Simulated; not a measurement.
# MoRu: the cost of one run

Program: an electronic-structure code. Level of theory: DFT r2SCAN, scalar-relativistic, plane waves, PAW. These are calculated values, not measurements.

2 further runs of the same task are left out: 2 set aside as unsound or not needed. Runs told in other sessions of the task aren't counted.

## (1) The system as given

The structure is tetragonal, space group P4/mmm (No. 123). The conventional cell has a = 3.048 Å, b = 3.048 Å, c = 3.397 Å, α = 90.00°, β = 90.00°, γ = 90.00°. Around Nb (site symmetry 4/mmm) lie 8 Ru at 2.74 Å and 4 Nb at 3.05 Å. Ru (site symmetry 4/mmm) is surrounded by 8 Nb at 2.74 Å and 4 Ru at 3.05 Å.

Structure file:

```xyz
2
Lattice="3.0480 0.0000 0.0000 0.0000 3.0480 0.0000 0.0000 0.0000 3.3968" Properties=species:S:1:pos:R:3 pbc="T T T"
Nb    0.0000    0.0000    0.0000
Ru    1.5240    1.5240    1.6984
```

It is the result of an earlier relaxation at this level (volume 15.78 Å³/atom; gap on the mesh: none (metal)).

## (2) Swap Nb → Mo

MoRu starts from the relaxed positions of NbRu, with all lengths scaled by 0.978, a guess from tabulated radii.

## (3) Quick check of gap, pressure and forces (MoRu)

Input file input.yaml:

```yaml
crystal:
  lattice:
    - [2.9800768914, 0.0, 0.0]
    - [0.0, 2.9800768914, 0.0]
    - [0.0, 0.0, 3.3210913318]
  atoms:
    - { symbol: Mo, position: [0.0, 0.0, 0.0] }
    - { symbol: Ru, position: [0.5, 0.5, 0.5] }
basis:
  ecutwfc: 500
kpoints:
  mp_grid: { grid: [6, 6, 6] }
hamiltonian:
  xc: r2scan
scf:
  occupations: { method: gaussian, width: 0.1 }
output:
  forces: true
  stress: true
  eigenvalues: true
```

On the command line:

```sh
$ dft run input.yaml --threads 1 --pin off --max-ram 2560MiB --backend cpu --events-out ev --progress --plain --runs-dir out
```

**Question.** How long does this run take on 1 thread of Arm Neoverse V1, shared host, and how much memory does it need?

About 3.8 s, with a peak of 0.36 GiB.
